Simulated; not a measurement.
# ZnH4Pt: one candidate structure

Where does ZnH4Pt go from the start given, zircon type (I4_1/amd, No. 141)?

Program: an electronic-structure code. Level of theory: DFT PBE, scalar-relativistic, plane waves, PAW. These are calculated values, not measurements.

**1. The structure to begin with**

The structure is tetragonal, space group I4_1/amd (No. 141). Conventional cell: a = 6.456 Å, b = 6.456 Å, c = 5.847 Å, α = 90.00°, β = 90.00°, γ = 90.00°. Zn (site symmetry -4m2) has 8 H at 2.08 to 2.22 Å in its first shell of neighbours. H (site symmetry m) is surrounded by 1 Pt at 1.58 Å and 2 Zn at 2.08 to 2.22 Å. Pt (site symmetry -4m2) is surrounded by 4 H at 1.58 Å.

Coordinates:

```
CELL_PARAMETERS angstrom
-3.22811 3.22811 2.92328
3.22811 -3.22811 2.92328
3.22811 3.22811 -2.92328
ATOMIC_POSITIONS crystal
Zn 0.75000 0.25000 0.50000
Zn 0.00000 0.00000 0.00000
H 0.13680 0.32110 0.81570
H 0.07110 0.75540 0.68430
H 0.50540 0.32110 0.18430
H 0.07110 0.38680 0.31570
H 0.61320 0.92890 0.68430
H 0.67890 0.86320 0.18430
H 0.24460 0.92890 0.31570
H 0.67890 0.49460 0.81570
Pt 0.25000 0.75000 0.50000
Pt 0.50000 0.50000 0.00000
```

**2. A first look at the start**

input.yaml

```yaml
crystal:
  lattice:
    - [-3.2281129982, 3.2281129982, 2.923282867]
    - [3.2281129982, -3.2281129982, 2.923282867]
    - [3.2281129982, 3.2281129982, -2.923282867]
  atoms:
    - { symbol: Zn, position: [0.75, 0.25, 0.5] }
    - { symbol: Zn, position: [0.0, 0.0, 0.0] }
    - { symbol: H, position: [0.1368, 0.3211, 0.8157] }
    - { symbol: H, position: [0.0711, 0.7554, 0.6843] }
    - { symbol: H, position: [0.5054, 0.3211, 0.1843] }
    - { symbol: H, position: [0.0711, 0.3868, 0.3157] }
    - { symbol: H, position: [0.6132, 0.9289, 0.6843] }
    - { symbol: H, position: [0.6789, 0.8632, 0.1843] }
    - { symbol: H, position: [0.2446, 0.9289, 0.3157] }
    - { symbol: H, position: [0.6789, 0.4946, 0.8157] }
    - { symbol: Pt, position: [0.25, 0.75, 0.5] }
    - { symbol: Pt, position: [0.5, 0.5, 0.0] }
basis:
  ecutwfc: 420
kpoints:
  mp_grid: { grid: [4, 4, 4] }
hamiltonian:
  xc: pbe
scf:
  occupations: { method: gaussian, width: 0.1 }
  lower_state_search: "off"
output:
  forces: true
  stress: true
  eigenvalues: true
```

The run is started by

```bash
$ dft run input.yaml --threads 1 --pin off --max-ram 2560MiB --backend cpu --events-out ev --progress --plain --runs-dir out
```

Output (excerpt; [...] marks lines left out):

```text
Warning: RAYON_NUM_THREADS=1 ignored (pool sized by the plan → 1); use --threads N
[...]
Pseudopotentials: kind: paw
Pseudopotential: Zn, paw, valence charge 12, recommended cutoff 420 eV (normal), Zn.paw
Pseudopotential: H, paw, valence charge 1, recommended cutoff 420 eV (normal), H.paw
Pseudopotential: Pt, paw, valence charge 18, recommended cutoff 420 eV (normal), Pt.paw
Functional definition: PBE
[...]
Crystal: 12 atoms, lattice volume = 121.851 Å³
Basis set: ecut = 420 eV, 2385 PW (Γ), exchange–correlation on 80×80×80 points (8 copies of the dense FFT grid, shifted against one another)
Bands: 46, of which v1, the nominal top of the filled ones, is band 34 counted from 1 (33 counted from 0)
Symmetry: 16 space group operations
[...]
Entropy (-TS):   -0.021473 eV (-1.789 meV/atom)
Fermi energy:    7.779618 eV
[...]
--- Forces (eV/Å), atoms counted from 1 ---
  atom   1  Zn     0.00000000    -0.00000000     0.00000000
  atom   2  Zn     0.00000000    -0.00000000     0.00000000
  atom   3  H      0.00000000    -0.93668382    -0.61804261
  atom   4  H      0.93668382     0.00000000    -0.61804261
  atom   5  H     -0.00000000     0.93668382    -0.61804261
  atom   6  H     -0.93668382     0.00000000    -0.61804261
  atom   7  H      0.00000000     0.93668382     0.61804261
  atom   8  H      0.93668382    -0.00000000     0.61804261
[...]
--- Stress (GPa, compression-positive) ---
        1.487219       0.000000      -0.000000
        0.000000       1.487219       0.000000
        0.000000       0.000000       0.999518
  P = ⅓ Tr σ = 1.3247 GPa (13.247 kbar)
--- Band table (eV; the first three rows and the last of 13) ---
[...]
```

It took 10 s on 1 thread of AMD EPYC (Zen 3), shared host; peak memory 0.43 GiB.

Read-out: pressure 1.3 GPa, largest force 1.12 eV/Å, gap on this mesh none (metal). Stress or forces are large, so a loose relaxation on a coarse mesh comes first.

**3. Coarse relaxation**

input.yaml: that of step 2 with these lines changed.

```diff
@@ -31 +31,6 @@
   eigenvalues: true
+relax:
+  adjacent_minimum: "off"
+  f_tol: 0.04
+  max_steps: 70
+  cell: { stress_tol: 0.4 }
```

The run is started by

```bash
$ dft run input.yaml --threads 1 --pin off --max-ram 2560MiB --backend cpu --events-out ev --progress --plain --runs-dir out
```

Output:

```text
Warning: RAYON_NUM_THREADS=1 ignored (pool sized by the plan → 1); use --threads N
Engine: dft, x86_64-unknown-linux-gnu
[... 5 set-up lines as earlier in the session ...]
  parameter kappa = 0.804
  parameter beta = 0.06672455060314922
  exchange = pbe_x(kappa = kappa, mu = beta*pi^2/3)
  correlation = pbe_c(beta = beta)
Crystal: 12 atoms, lattice volume = 121.851 Å³
Basis set: ecut = 420 eV, 2385 PW (Γ), exchange–correlation on 80×80×80 points (8 copies of the dense FFT grid, shifted against one another)
Bands: 46, of which v1, the nominal top of the filled ones, is band 34 counted from 1 (33 counted from 0)
[... 1 set-up line as earlier in the session ...]
Space group: I41/amd (ITA 141), of the structure as read, at distance tolerance 5.0e-5 Å
k-points: 13 of 64
Non-local potential: Zn, projectors of the file, l = 0: 2, l = 1: 2, l = 2: 3, l = 3: 1
Non-local potential: H, projectors of the file, l = 0: 2, l = 1: 1
Non-local potential: Pt, projectors of the file, l = 0: 3, l = 1: 2, l = 2: 2, l = 3: 1
PAW form: soft (Blöchl's): semilocal exchange-correlation on the pseudo side does not see the compensation charge
PAW one-centre angular grid: Zn, 590 points (default); XC on 64 Gauss nodes
PAW one-centre angular grid: H, 110 points (default); XC on 64 Gauss nodes
PAW one-centre angular grid: Pt, 590 points (default); XC on 64 Gauss nodes
Initial density: superposition of atomic densities (neutral atoms: chi_scale 0, normalization atom), corrected by the library's trained network
Initial wavefunctions: pseudopotential atomic-orbital guess
Functional: x = pbe(κ = 0.804, μ = 0.2195149727645171), c = pbe(β = 0.06672455060314922)
SCF iter   1: F=—  HF=-31807.023007 eV  |F-HF|=—  |Δ(HF+E_count)|=         —  Δρ=5.56e-3  dr2=3.17e-2  ethr=1.77e-3  ⟨swp⟩=5.5  Hψ=2402  notcnv=0  defer=16
preconditioner: auto → LDOS  [insulator: Δε(μ)=0.129 eV  Ē_g=10.716 eV  σ=0.100 eV  W_gap=0.54  n_scr=34 (ndim 8)  ℏωp=24.3 eV  f_vac=0.016  D(μ)=4.39/eV (n_scr^D=42)  ε∞_Penn≈6.1  β→1.0]
SCF iter   2: F=—  HF=-31807.016960 eV  |F-HF|=—  |Δ(HF+E_count)|=   6.05e-3  Δρ=2.10e-3  dr2=4.23e-3  ethr=4.66e-5  ⟨swp⟩=2.5  Hψ=1078  notcnv=0  defer=25
SCF iter   3: F=—  HF=-31807.017186 eV  |F-HF|=—  |Δ(HF+E_count)|=   2.26e-4  Δρ=1.18e-3  dr2=1.56e-3  ethr=6.22e-6  ⟨swp⟩=2.0  Hψ=940  notcnv=0  defer=25
SCF iter   4: F=—  HF=-31807.016704 eV  |F-HF|=—  |Δ(HF+E_count)|=   4.81e-4  Δρ=6.98e-4  dr2=3.33e-4  ethr=2.30e-6  ⟨swp⟩=2.0  Hψ=829  notcnv=0  defer=25
SCF iter   5: F=—  HF=-31807.016580 eV  |F-HF|=—  |Δ(HF+E_count)|=   1.25e-4  Δρ=2.04e-4  dr2=6.21e-5  ethr=4.90e-7  ⟨swp⟩=2.0  Hψ=771  notcnv=0  defer=25
SCF iter   6: F=—  HF=-31807.016569 eV  |F-HF|=—  |Δ(HF+E_count)|=   1.12e-5  Δρ=6.85e-5  dr2=9.61e-6  ethr=9.13e-8  ⟨swp⟩=2.3  Hψ=675  notcnv=0  defer=25
SCF iter   7: F=—  HF=-31807.016567 eV  |F-HF|=—  |Δ(HF+E_count)|=   2.14e-6  Δρ=1.63e-5  dr2=6.61e-7  ethr=1.41e-8  ⟨swp⟩=2.4  Hψ=795  notcnv=0  defer=25
SCF iter   8: F=-31807.016566 eV  HF=-31807.016566 eV  |F-HF|=9.63e-9  |Δ(HF+E_count)|=   1.41e-7  Δρ=2.39e-6  dr2=1.33e-8  ethr=1.47e-10  ⟨swp⟩=8.2  Hψ=2923  notcnv=0
SCF 1 converged in 8 iterations: F = -31807.016566 eV  dr2 = 1.33e-8
relax step   1: F+E_penalty+E_count = -31807.01656637 eV  Δ(F+E_penalty+E_count) = +0.000e0 eV  max|allowed force component| = 9.367e-1 eV/Å  Δτ_max = 0.0000 Å  P = +1.325 GPa  Ω = 121.851 Å³  (8 SCF iters, dr2 threshold 1.00e-7 eV, accepted)
Crystal: 12 atoms, lattice volume = 111.343 Å³
Basis set: ecut = 420 eV, 2185 PW (Γ), exchange–correlation on 80×80×80 points (8 copies of the dense FFT grid, shifted against one another)
Initial density: handed on by an earlier stage of this run
Initial wavefunctions: those handed on with the density
iter 1 solved again at ethr=5.73e-4 eV; its pass at ethr=3.10e-3 eV (dr2=3.89e-1 eV) is discarded
SCF iter   1: F=—  HF=-31807.684228 eV  |F-HF|=—  |Δ(HF+E_count)|=         —  Δρ=1.74e-2  dr2=3.90e-1  ethr=5.73e-4  ⟨swp⟩=1.9  Hψ=3232  notcnv=0
preconditioner: auto → Resta (q_TF=auto, 2.513 Å⁻¹)  ε∞=6.4  [insulator: Δε(μ)=0.150 eV  Ē_g=10.962 eV  σ=0.100 eV  W_gap=0.55  n_scr=34 (ndim 8)  ℏωp=25.4 eV  f_vac=0.000  D(μ)=4.15/eV (n_scr^D=34)  ε∞_Penn≈6.4]
SCF iter   2: F=—  HF=-31807.631793 eV  |F-HF|=—  |Δ(HF+E_count)|=   5.24e-2  Δρ=9.78e-3  dr2=1.24e-1  ethr=5.73e-4  ⟨swp⟩=1.0  Hψ=598  notcnv=0
SCF iter   3: F=—  HF=-31807.610135 eV  |F-HF|=—  |Δ(HF+E_count)|=   2.17e-2  Δρ=2.39e-3  dr2=3.83e-3  ethr=1.83e-4  ⟨swp⟩=2.9  Hψ=1119  notcnv=0
SCF iter   4: F=—  HF=-31807.606752 eV  |F-HF|=—  |Δ(HF+E_count)|=   3.38e-3  Δρ=8.11e-4  dr2=3.75e-4  ethr=5.63e-6  ⟨swp⟩=2.1  Hψ=1085  notcnv=0
SCF iter   5: F=—  HF=-31807.606834 eV  |F-HF|=—  |Δ(HF+E_count)|=   8.21e-5  Δρ=1.54e-4  dr2=1.95e-5  ethr=5.51e-7  ⟨swp⟩=2.2  Hψ=910  notcnv=0
SCF iter   6: F=—  HF=-31807.606841 eV  |F-HF|=—  |Δ(HF+E_count)|=   6.65e-6  Δρ=3.63e-5  dr2=1.83e-6  ethr=2.86e-8  ⟨swp⟩=2.0  Hψ=856  notcnv=0
SCF iter   7: F=-31807.606842 eV  HF=-31807.606842 eV  |F-HF|=1.03e-7  |Δ(HF+E_count)|=   1.65e-6  Δρ=1.07e-5  dr2=1.56e-7  ethr=1.76e-9  ⟨swp⟩=8.7  Hψ=2954  notcnv=0
SCF 2 converged in 7 iterations: F = -31807.606842 eV  dr2 = 1.56e-7
relax step   2: F+E_penalty+E_count = -31807.60684244 eV  Δ(F+E_penalty+E_count) = -5.903e-1 eV  max|allowed force component| = 2.983e-1 eV/Å  Δτ_max = 0.1101 Å  P = +1.347 GPa  Ω = 111.343 Å³  energy of the carried Pulay correction = +1.243e-2 eV  (7 SCF iters, dr2 threshold 1.20e-6 eV, accepted)
Crystal: 12 atoms, lattice volume = 110.540 Å³
Basis set: ecut = 420 eV, 2169 PW (Γ), exchange–correlation on 80×80×80 points (8 copies of the dense FFT grid, shifted against one another)
iter 1 solved again at ethr=2.96e-5 eV; its pass at ethr=3.10e-3 eV (dr2=2.01e-2 eV) is discarded
SCF iter   1: F=—  HF=-31807.723414 eV  |F-HF|=—  |Δ(HF+E_count)|=         —  Δρ=6.86e-3  dr2=1.94e-2  ethr=2.96e-5  ⟨swp⟩=2.7  Hψ=3745  notcnv=0
preconditioner: auto → Kerker (q_TF=auto, 2.516 Å⁻¹)  [metal: Δε(μ)=0.064 eV  Ē_g=11.065 eV  σ=0.100 eV  W_gap=0.33  n_scr=34 (ndim 8)  ℏωp=25.5 eV  f_vac=0.006  D(μ)=3.00/eV (n_scr^D=16)]
SCF iter   2: F=—  HF=-31807.722699 eV  |F-HF|=—  |Δ(HF+E_count)|=   7.15e-4  Δρ=3.81e-3  dr2=6.76e-3  ethr=2.85e-5  ⟨swp⟩=1.1  Hψ=619  notcnv=0
SCF iter   3: F=—  HF=-31807.723334 eV  |F-HF|=—  |Δ(HF+E_count)|=   6.36e-4  Δρ=1.32e-3  dr2=1.06e-3  ethr=9.94e-6  ⟨swp⟩=2.0  Hψ=976  notcnv=0
SCF iter   4: F=—  HF=-31807.722374 eV  |F-HF|=—  |Δ(HF+E_count)|=   9.60e-4  Δρ=3.27e-4  dr2=6.83e-5  ethr=1.56e-6  ⟨swp⟩=3.2  Hψ=1107  notcnv=0
SCF iter   5: F=—  HF=-31807.722427 eV  |F-HF|=—  |Δ(HF+E_count)|=   5.31e-5  Δρ=2.15e-4  dr2=3.67e-5  ethr=1.00e-7  ⟨swp⟩=3.0  Hψ=1110  notcnv=0
SCF iter   6: F=—  HF=-31807.722414 eV  |F-HF|=—  |Δ(HF+E_count)|=   1.36e-5  Δρ=3.98e-5  dr2=2.71e-6  ethr=5.39e-8  ⟨swp⟩=2.4  Hψ=959  notcnv=0
SCF iter   7: F=-31807.722414 eV  HF=-31807.722415 eV  |F-HF|=3.32e-7  |Δ(HF+E_count)|=   8.14e-7  Δρ=2.05e-5  dr2=6.48e-7  ethr=1.76e-9  ⟨swp⟩=8.0  Hψ=3263  notcnv=0
SCF 3 converged in 7 iterations: F = -31807.722414 eV  dr2 = 6.48e-7
relax step   3: F+E_penalty+E_count = -31807.72241423 eV  Δ(F+E_penalty+E_count) = -1.156e-1 eV  max|allowed force component| = 1.849e-1 eV/Å  Δτ_max = 0.0570 Å  P = +0.312 GPa  Ω = 110.540 Å³  energy of the carried Pulay correction = +1.342e-2 eV  (7 SCF iters, dr2 threshold 1.20e-6 eV, accepted)
[... 10 lines left out ...]
relax step   4: F+E_penalty+E_count = -31807.80896660 eV  Δ(F+E_penalty+E_count) = -8.655e-2 eV  max|allowed force component| = 4.690e-1 eV/Å  Δτ_max = 0.0425 Å  P = +1.053 GPa  Ω = 111.466 Å³  energy of the carried Pulay correction = +1.228e-2 eV  (5 SCF iters, dr2 threshold 1.20e-6 eV, accepted)
[... 11 lines left out ...]
relax step   5: F+E_penalty+E_count = -31807.98535654 eV  Δ(F+E_penalty+E_count) = -1.764e-1 eV  max|allowed force component| = 4.371e-2 eV/Å  Δτ_max = 0.0843 Å  P = +0.762 GPa  Ω = 118.132 Å³  energy of the carried Pulay correction = +4.274e-3 eV  (6 SCF iters, dr2 threshold 1.20e-6 eV, accepted)
[... 9 lines left out ...]
relax step   6: F+E_penalty+E_count = -31807.98612174 eV  Δ(F+E_penalty+E_count) = -7.652e-4 eV  max|allowed force component| = 2.023e-2 eV/Å  Δτ_max = 0.0029 Å  P = -0.263 GPa  Ω = 119.234 Å³  energy of the carried Pulay correction = +2.994e-3 eV  (4 SCF iters, dr2 threshold 1.20e-6 eV, accepted)
[... 8 lines left out ...]
relax step   7: F+E_penalty+E_count = -31807.98680674 eV  Δ(F+E_penalty+E_count) = -6.850e-4 eV  max|allowed force component| = 8.273e-3 eV/Å  Δτ_max = 0.0031 Å  P = -0.024 GPa  Ω = 119.192 Å³  energy of the carried Pulay correction = +3.042e-3 eV  (4 SCF iters, dr2 threshold 6.62e-7 eV, accepted)
Initial wavefunctions: pseudopotential atomic-orbital guess (no wavefunctions were taken with the density)
iter 1 solved again at ethr=2.09e-7 eV; its pass at ethr=3.10e-3 eV (dr2=1.42e-4 eV) is discarded
SCF iter   1: F=—  HF=-31807.984025 eV  |F-HF|=—  |Δ(HF+E_count)|=         —  Δρ=6.73e-4  dr2=2.80e-5  ethr=2.09e-7  ⟨swp⟩=3.0  Hψ=3813  notcnv=0
preconditioner: auto → LDOS  [insulator: Δε(μ)=0.135 eV  Ē_g=10.900 eV  σ=0.100 eV  W_gap=0.65  n_scr=34 (ndim 8)  ℏωp=24.5 eV  f_vac=0.046  D(μ)=1.91/eV (n_scr^D=12)  ε∞_Penn≈6.1  β→1.0]
SCF iter   2: F=—  HF=-31807.990955 eV  |F-HF|=—  |Δ(HF+E_count)|=   6.93e-3  Δρ=1.55e-4  dr2=1.68e-5  ethr=4.12e-8  ⟨swp⟩=2.0  Hψ=942  notcnv=0
SCF iter   3: F=—  HF=-31807.990943 eV  |F-HF|=—  |Δ(HF+E_count)|=   1.23e-5  Δρ=1.18e-4  dr2=8.74e-6  ethr=2.47e-8  ⟨swp⟩=2.0  Hψ=941  notcnv=0
SCF iter   4: F=—  HF=-31807.990956 eV  |F-HF|=—  |Δ(HF+E_count)|=   1.32e-5  Δρ=4.64e-5  dr2=1.35e-6  ethr=1.28e-8  ⟨swp⟩=2.0  Hψ=787  notcnv=0
SCF iter   5: F=—  HF=-31807.990953 eV  |F-HF|=—  |Δ(HF+E_count)|=   2.76e-6  Δρ=1.06e-5  dr2=7.97e-8  ethr=1.99e-9  ⟨swp⟩=2.0  Hψ=810  notcnv=0
SCF iter   6: F=-31807.990953 eV  HF=-31807.990953 eV  |F-HF|=1.51e-9  |Δ(HF+E_count)|=   2.31e-8  Δρ=1.43e-6  dr2=1.28e-9  ethr=1.13e-11  ⟨swp⟩=3.5  Hψ=2422  notcnv=0
SCF 8 converged in 6 iterations: F = -31807.990953 eV  dr2 = 1.28e-9
relax step   8: F+E_penalty+E_count = -31807.99095302 eV  Δ(F+E_penalty+E_count) = -4.146e-3 eV  max|allowed force component| = 8.277e-3 eV/Å  Δτ_max = 0.0000 Å  P = +0.000 GPa  Ω = 119.192 Å³  stress off target by 1.09e-1 GPa  SCF on the basis re-selected at this cell (its energy is not comparable with the rows above)  (6 SCF iters)
basis re-selected at this cell: Δ(F+E_penalty+E_count) = -4.146e-3 eV, ΔP = +0.024 GPa vs the last step (what re-selecting the basis moved, of the pressure what is left beyond the Pulay correction that the steps carried, after the strain that the cell walked since its last selection, with what the two solves' SCF thresholds leave and, on support functions, any second-order correction that the steps lacked; it is no measure of the basis error at this ecutwfc). This SCF's stress stands 1.09e-1 GPa from its target on what of the cell is left free (relax.cell.stress_tol is 4.00e-1 GPa) and its largest allowed force component is 8.28e-3 eV/Å (relax.f_tol is 4.00e-2 eV/Å): within both
SCF converged after 6 iterations
Free energy (F): -31807.990953 eV
Harris-Foulkes:  -31807.990953 eV  (|F-HF|=1.51e-9)
Internal energy: -31807.981418 eV  (E = F + TS)
E sigma→0 (E₀):  -31807.986185 eV
Entropy (-TS):   -0.009535 eV (-0.795 meV/atom)
Fermi energy:    7.957148 eV
--- Per-component energies (eV) ---
  E_band       = -786.127153
  E_kinetic    = 1638.727832
  E_local      = -9068.973696  (includes V_loc(G=0)·N_el)
  E_nonlocal   = 1634.464606
  E_hartree    = 3591.371938
  E_xc         = -866.810940
  E_vxc        = -798.499611  (∫ρ·V_xc dr)
  E_paw        = -22566.280307  (= ΣΔE_a)
  E_vpaw       = -1374.578634  (= ΣTr[D̂ρ^β])
  E_aug_tail   = -0.009481  (compensation charges beyond the density's cutoff)
  E_ewald      = -6170.471370
  E_smearing   = -0.009535  (= −TS)
  E_closure    = -0.000000  (closes the sum)
  Σ components = -31807.990953   (vs F -31807.990953, Δ=0.00e0)
--- Forces (eV/Å), atoms counted from 1 ---
  atom   1  Zn     0.00000000     0.00000000     0.00000000
  atom   2  Zn     0.00000000    -0.00000000     0.00000000
  atom   3  H      0.00000000     0.00374069    -0.00827702
  atom   4  H     -0.00374069     0.00000000    -0.00827702
  atom   5  H      0.00000000    -0.00374069    -0.00827702
  atom   6  H      0.00374069     0.00000000    -0.00827702
  atom   7  H      0.00000000    -0.00374069     0.00827702
  atom   8  H     -0.00374069     0.00000000     0.00827702
  atom   9  H      0.00000000     0.00374069     0.00827702
  atom  10  H      0.00374069     0.00000000     0.00827702
  atom  11  Pt     0.00000000    -0.00000000     0.00000000
  atom  12  Pt     0.00000000    -0.00000000     0.00000000
  max |Σ_I F_I| component: 7.98e-17 eV/Å
--- Stress (GPa, compression-positive) ---
        0.055312       0.000000       0.000000
        0.000000       0.055312       0.000000
        0.000000       0.000000      -0.109473
  P = ⅓ Tr σ = 0.0004 GPa (0.004 kbar)
--- Band table (eV; the first three rows and the last of 13) ---
  k-point 0: bands = ["-91.1230", "-91.1228", "-45.5431", "-45.5425", "-45.2669", "-45.2669", "-45.2608", "-45.2608", "-2.1622", "-0.0421", "0.1706", "0.3311", "0.3311", "0.4473", "0.4473", "0.5026", "0.7418", "0.7747", "0.9056", "1.9489", "1.9489", "2.3406", "2.5119", "2.6863", "2.6863", "3.2145", "3.9616", "4.2323", "4.3138", "5.2044", "5.5574", "5.5574", "6.7336", "7.6248", "8.7875", "9.7259", "9.7259", "10.4037", "12.6940", "12.6940", "12.7156", "12.7156", "13.1544", "13.6433", "17.3491", "18.3972"]
  k-point 1: bands = ["-91.1230", "-91.1228", "-45.5430", "-45.5426", "-45.2660", "-45.2660", "-45.2617", "-45.2616", "-1.8256", "-0.1654", "0.1621", "0.2595", "0.3158", "0.3254", "0.4433", "0.5862", "0.7943", "0.8369", "0.8927", "1.3387", "1.7752", "2.2940", "2.5613", "2.6639", "2.8003", "3.2099", "3.6887", "4.2532", "4.4766", "5.0999", "6.0978", "6.4169", "6.5619", "7.1492", "8.9110", "9.2550", "9.3756", "11.3111", "11.7549", "12.1646", "12.6301", "13.6819", "13.9844", "15.8828", "16.9594", "17.1658"]
  k-point 2: bands = ["-91.1229", "-91.1229", "-45.5428", "-45.5428", "-45.2638", "-45.2638", "-45.2638", "-45.2638", "-0.9403", "-0.9403", "0.2022", "0.2022", "0.2052", "0.2052", "0.6857", "0.6857", "0.7626", "0.7626", "0.8749", "0.8749", "1.9472", "1.9472", "2.7494", "2.7494", "2.7722", "2.7722", "4.1215", "4.1215", "4.8214", "4.8214", "6.3810", "6.3810", "7.6716", "7.6716", "7.7891", "7.7891", "10.3487", "10.3487", "12.4200", "12.4200", "13.9315", "13.9315", "15.5376", "15.5376", "16.5659", "16.5659"]
  k-point 12: bands = ["-91.1229", "-91.1229", "-45.5428", "-45.5428", "-45.2674", "-45.2674", "-45.2602", "-45.2602", "-0.8551", "-0.8551", "0.3764", "0.3764", "0.3899", "0.3899", "0.4204", "0.4204", "0.8588", "0.8588", "1.1130", "1.1130", "1.6509", "1.6509", "2.7571", "2.7571", "2.7912", "2.7912", "3.8890", "3.8890", "4.8632", "4.8632", "4.9312", "4.9312", "6.7268", "6.7268", "10.1164", "10.1164", "11.1855", "11.1855", "14.2487", "14.2487", "14.4012", "14.4012", "15.0627", "15.0627", "16.5676", "16.5676"]
--- Relaxed structure (7 steps of the walk, 7 accepted, 1 SCFs on fresh bases) ---
  F+E_penalty+E_count = -31807.99095302 eV   max|allowed force component| = 8.277e-3 eV/Å   (the final SCF, on the basis selected at the relaxed cell)
  cell:  # Å, volume = 119.1919 Å³
    - [-3.411579880514342, 3.411579880514342, 2.5602096916206767]
    - [3.411579880514342, -3.411579880514342, 2.5602096916206767]
    - [3.411579880514342, 3.411579880514342, -2.5602096916206767]
  atoms:
    - { symbol: Zn, position: [0.7499999999999999, 0.25000000000000006, 0.49999999999999994] }
    - { symbol: Zn, position: [5.850809573410115e-20, -3.665295213158891e-20, -4.541141181237647e-19] }
    - { symbol: H, position: [0.1189109243789935, 0.31952721197728506, 0.7993837124017082] }
    - { symbol: H, position: [0.06952721197728513, 0.7701434995755766, 0.7006162875982916] }
    - { symbol: H, position: [0.5201434995755768, 0.3195272119772851, 0.20061628759829167] }
    - { symbol: H, position: [0.0695272119772851, 0.3689109243789934, 0.2993837124017083] }
    - { symbol: H, position: [0.6310890756210066, 0.9304727880227148, 0.7006162875982918] }
    - { symbol: H, position: [0.6804727880227149, 0.8810890756210066, 0.20061628759829167] }
    - { symbol: H, position: [0.22985650042442335, 0.9304727880227148, 0.29938371240170825] }
    - { symbol: H, position: [0.6804727880227148, 0.4798565004244233, 0.7993837124017082] }
    - { symbol: Pt, position: [0.25000000000000006, 0.7499999999999999, 0.49999999999999994] }
    - { symbol: Pt, position: [0.5, 0.5, -4.541141181237617e-19] }
```

Wall time 92 s (1 thread of AMD EPYC (Zen 3), shared host); peak memory 0.46 GiB.

Relaxation path:

```csv
step,energy from step 1 (eV/cell),largest force component (eV/Å),pressure (GPa),volume (Å³)
1,0.0000,0.9367,1.32,121.85
2,-0.5903,0.2983,1.35,111.34
3,-0.7058,0.1849,0.31,110.54
4,-0.7924,0.4690,1.05,111.47
5,-0.9688,0.0437,0.76,118.13
6,-0.9696,0.0202,-0.26,119.23
7,-0.9702,0.0083,-0.02,119.19
8,-0.9744,0.0083,0.00,119.19
```

Step 1 is the start. Step 8 repeats the geometry before it on a plane-wave basis chosen anew for that cell, so its energy need not be comparable with the rows above.

Lengths and angles in the start's conventional setting:

|  | before | after | change |
| --- | --- | --- | --- |
| a (Å) | 6.456 | 6.823 | +5.7 % |
| b (Å) | 6.456 | 6.823 | +5.7 % |
| c (Å) | 5.847 | 5.120 | -12.4 % |
| volume (Å³/atom) | 10.15 | 9.93 | -2.2 % |
| shortest distance (Å) | 1.584 | 1.652 | +4.2 % |
| space group (0.01 Å) | I4_1/amd | I4_1/amd | same |

Forces and stress were held to the start's 16 operations: a distortion of lower symmetry was not tested.

(Continued in part 2 of 3.)
